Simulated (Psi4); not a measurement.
# GeCl2 (SMILES Cl[Ge]Cl) at B3LYP/6-31G(d) (spherical functions)

Aim: the energy change on altering one bond length of GeCl2 at B3LYP/6-31G* (spherical functions), from 2 runs. The job is set up through a Python script.

The calculation is run with Psi4 1.11.

11 further runs of the same task are left out: 7 that didn't finish, 4 set aside as unsound or not needed.

### Step 1. The molecule

The species is GeCl2 (3 atoms), meant as a singlet with charge 0. SMILES: `Cl[Ge]Cl`. The coordinates come from a PBE0-D4/def2-TZVP relaxation.

Bond lengths: Cl1–Ge2 2.182 Å, Ge2–Cl3 2.182 Å. Angles: Cl1–Ge2–Cl3 100.0°.

### Step 2. Energy and forces at B3LYP/6-31G(d) (spherical functions)

Contents of cl2ge.xyz:

```xyz
3
Cl2Ge
Cl    -0.065420    -1.681680     0.422740
Ge    -0.421210     0.067170    -0.832020
Cl     0.486630     1.614500     0.409270
```

Contents of calc.py:

```python
import psi4

psi4.set_memory('2200 MB')
psi4.set_num_threads(1)
psi4.set_output_file('run.log', False)

with open('cl2ge.xyz') as f:
    atoms = ''.join(f.readlines()[2:])
molecule = psi4.geometry('0 1\n' + atoms + 'symmetry c1\nno_reorient\nno_com')

options = {'basis': '6-31G*', 'puream': True, 'e_convergence': 1e-09, 'd_convergence': 1e-08, 'scf_type': 'pk', 'dft_radial_points': 99, 'dft_spherical_points': 590}
psi4.set_options(options)

e, wfn = psi4.gradient('b3lyp', return_wfn=True)
psi4.oeprop(wfn, 'MULLIKEN_CHARGES', 'QUADRUPOLE', 'LOWDIN_CHARGES')
print('gradient / Eh bohr^-1')
print(e.np.round(6))
print(f'energy = {wfn.energy():.10f} Eh')
```

Launch:

```
python calc.py
```

run.log:

```text
[...]
  Running in c1 symmetry.
[...]
  Nuclear repulsion =  309.669447877201549
[...]
  Multiplicity = 1
[...]
  Nalpha       = 33
  Nbeta        = 33
[...]
    Number of basis functions: 68
[...]
   @RKS iter   1: -2995.94317511106965   -2.25910e+00   3.89419e-02 DIIS/ADIIS
[...]
   @RKS iter  11: -2997.24065730341590    3.18323e-12   2.83030e-09 DIIS
[...]
    Orbital Energies [Eh]
    ---------------------
    Doubly Occupied:
       1A   -398.800680     2A   -101.525832     3A   -101.525823
       4A    -49.875946     5A    -44.400631     6A    -44.399286
       7A    -44.398640     8A     -9.459581     9A     -9.459568
      10A     -7.219114    11A     -7.219091    12A     -7.215393
      13A     -7.215382    14A     -7.213550    15A     -7.213524
      16A     -6.304675    17A     -4.477328    18A     -4.473852
      19A     -4.470933    20A     -1.279543    21A     -1.278152
      22A     -1.275791    23A     -1.275714    24A     -1.272776
      25A     -0.837976    26A     -0.812556    27A     -0.528308
      28A     -0.396667    29A     -0.361884    30A     -0.357467
      31A     -0.331082    32A     -0.317086    33A     -0.292120
[...]
  @RKS Final Energy: -2997.24065730341590
   => Energetics <=
    Nuclear Repulsion Energy =            309.6694478772015486
    One-Electron Energy =               -4781.8211820068081579
    Two-Electron Energy =                1584.0410874609890470
    DFT Exchange-Correlation Energy =    -109.1300106347987366
    Empirical Dispersion Energy =           0.0000000000000000
    VV10 Nonlocal Energy =                  0.0000000000000000
    Total Energy =                      -2997.2406573034168105
[...]
  -Total Gradient:
     Atom            X                  Y                   Z
    ------   -----------------  -----------------  -----------------
       1       -0.001379393639     0.009687871511    -0.005813151445
       2        0.005853247032    -0.000920133338     0.011557579863
       3       -0.004475435170    -0.008767477517    -0.005747555618
[...]
 Multipole Moments:
 ------------------------------------------------------------------------------------
     Multipole            Electronic (a.u.)      Nuclear  (a.u.)        Total (a.u.)
 ------------------------------------------------------------------------------------
 L = 1.  Multiply by 2.5417464519 to convert [e a0] to [Debye]
 Dipole X            :         11.5656442          -11.9395731           -0.3739289
 Dipole Y            :         -1.8439091            1.9036723            0.0597632
 Dipole Z            :         22.8460055          -23.5846702           -0.7386647
 Magnitude           :                                                    0.8300723
 L = 2.  Multiply by 1.3450342976 to convert [e a0^2] to [Debye ang]
 Quadrupole XX       :        -64.9214006           34.9102895          -30.0111111
 Quadrupole XY       :        -51.8739939           51.1418917           -0.7321021
[...]
  Mulliken Charges: (a.u.)
   Center  Symbol    Alpha    Beta     Spin     Total
       1    CL     8.59045  8.59045  0.00000 -0.18091
       2    GE    15.81912 15.81912  0.00000  0.36176
       3    CL     8.59043  8.59043  0.00000 -0.18085
   Total alpha = 33.00000, Total beta = 33.00000, Total charge =  0.00000
  Lowdin Charges: (a.u.)
   Center  Symbol    Alpha    Beta     Spin     Total
       1    CL     8.55403  8.55403  0.00000 -0.10805
       2    GE    15.89197 15.89197  0.00000  0.21606
       3    CL     8.55400  8.55400  0.00000 -0.10800
[...]
```

Standard output:

```text
gradient / Eh bohr^-1
[[-0.001379  0.009688 -0.005813]
 [ 0.005853 -0.00092   0.011558]
 [-0.004475 -0.008767 -0.005748]]
energy = -2997.2406573034 Eh
```

Wall time 26 s (1 thread of Intel Xeon at 2.50GHz (Skylake/Cascade Lake), shared host); peak memory 0.49 GiB.

### Step 3. The distorted shape, same level

Contents of cl2ge.xyz:

```xyz
3
Cl2Ge
Cl     0.219208    -3.080741     1.426534
Ge    -0.421210     0.067170    -0.832020
Cl     0.486630     1.614500     0.409270
```

Contents of calc.py:

```python
import psi4

psi4.set_memory('2200 MB')
psi4.set_num_threads(1)
psi4.set_output_file('output.dat', False)

with open('cl2ge.xyz') as f:
    atoms = ''.join(f.readlines()[2:])
molecule = psi4.geometry('0 1\n' + atoms + 'symmetry c1\nno_reorient\nno_com')

options = {'basis': '6-31G*', 'reference': 'rks', 'puream': True, 'e_convergence': 1e-09, 'd_convergence': 1e-08, 'scf_type': 'pk', 'dft_radial_points': 99, 'dft_spherical_points': 590}
psi4.set_options(options)

E = psi4.gradient('b3lyp')
print('gradient / Eh bohr^-1')
print(E.np.round(6))
```

Launch:

```
python calc.py
```

output.dat:

```text
[...]
  Running in c1 symmetry.
[...]
  Nuclear repulsion =  237.048898558579481
[...]
  Multiplicity = 1
[...]
  Nalpha       = 33
  Nbeta        = 33
[...]
    Number of basis functions: 68
[...]
   @RKS iter   1: -2995.79192191802713   -2.49797e+00   3.87230e-02 DIIS/ADIIS
[...]
   @RKS iter  21: -2997.12903116361804   -5.00222e-12   7.15296e-09 DIIS
[...]
    Orbital Energies [Eh]
    ---------------------
    Doubly Occupied:
       1A   -398.876207     2A   -101.589972     3A   -101.439876
       4A    -49.950053     5A    -44.474731     6A    -44.473764
       7A    -44.472934     8A     -9.522644     9A     -9.367083
      10A     -7.282011    11A     -7.278225    12A     -7.277182
      13A     -7.128419    14A     -7.122505    15A     -7.121615
      16A     -6.376675    17A     -4.548993    18A     -4.545300
      19A     -4.543522    20A     -1.349964    21A     -1.348866
      22A     -1.347698    23A     -1.345932    24A     -1.344591
      25A     -0.883034    26A     -0.694897    27A     -0.573440
      28A     -0.400404    29A     -0.398667    30A     -0.395697
      31A     -0.241206    32A     -0.230896    33A     -0.230317
[...]
  @RKS Final Energy: -2997.12903116361804
   => Energetics <=
    Nuclear Repulsion Energy =            237.0488985585794808
    One-Electron Energy =               -4635.0430724563375406
    Two-Electron Energy =                1509.8876602833026936
    DFT Exchange-Correlation Energy =    -109.0225175491632399
    Empirical Dispersion Energy =           0.0000000000000000
    VV10 Nonlocal Energy =                  0.0000000000000000
    Total Energy =                      -2997.1290311636184924
[...]
 Multipole Moments:
 ------------------------------------------------------------------------------------
     Multipole            Electronic (a.u.)      Nuclear  (a.u.)        Total (a.u.)
 ------------------------------------------------------------------------------------
 L = 1.  Multiply by 2.5417464519 to convert [e a0] to [Debye]
 Dipole X            :          2.0760399           -2.7958007           -0.7197607
 Dipole Y            :         45.7336134          -43.0416438            2.6919696
 Dipole Z            :        -10.9249813            8.6625575           -2.2624239
 Magnitude           :                                                    3.5893339
[...]
  -Total Gradient:
     Atom            X                  Y                   Z
    ------   -----------------  -----------------  -----------------
       1        0.003872895602    -0.018277311785     0.013410735083
       2       -0.007834906799     0.012059702180    -0.019002601695
       3        0.003962205591     0.006219957150     0.005591474756
[...]
```

On the terminal:

```text
gradient / Eh bohr^-1
[[ 0.003873 -0.018277  0.013411]
 [-0.007835  0.01206  -0.019003]
 [ 0.003962  0.00622   0.005591]]
```

It took 29 s on 1 thread of Intel Xeon at 2.50GHz (Skylake/Cascade Lake), shared host; peak memory 0.46 GiB.

### Step 4. Results

At B3LYP/6-31G* (spherical functions):

```
                                                           quantity           value
                                          first shape: total energy  -2997.24066 Eh
                                         first shape: dipole moment          2.11 D
                                           first shape: HOMO energy        -7.95 eV
                                           first shape: LUMO energy        -3.33 eV
                                         first shape: HOMO–LUMO gap         4.62 eV
                              first shape: largest force on an atom      0.668 eV/Å
                                      distorted shape: total energy  -2997.12903 Eh
                                     distorted shape: dipole moment          9.12 D
                                       distorted shape: HOMO energy        -6.27 eV
                                       distorted shape: LUMO energy        -5.06 eV
                                     distorted shape: HOMO–LUMO gap         1.21 eV
                          distorted shape: largest force on an atom      1.225 eV/Å
energy change with the Cl1–Ge2 bond stretched from 2.182 to 3.927 Å        3.038 eV
```

In words: One bond (distorted shape) is far stretched, which a spin-restricted single reference describes badly; a broken-symmetry solution may lie lower. With the Cl1–Ge2 bond stretched from 2.182 to 3.927 Å the energy rises by 3.04 eV (70 kcal/mol). The first shape isn't relaxed at this level, so the change isn't measured from a minimum. A restricted reference can't describe the breaking bond well at this length. The largest force (first shape) is 0.67 eV/Å: the shape isn't a stationary point for this species at this level.
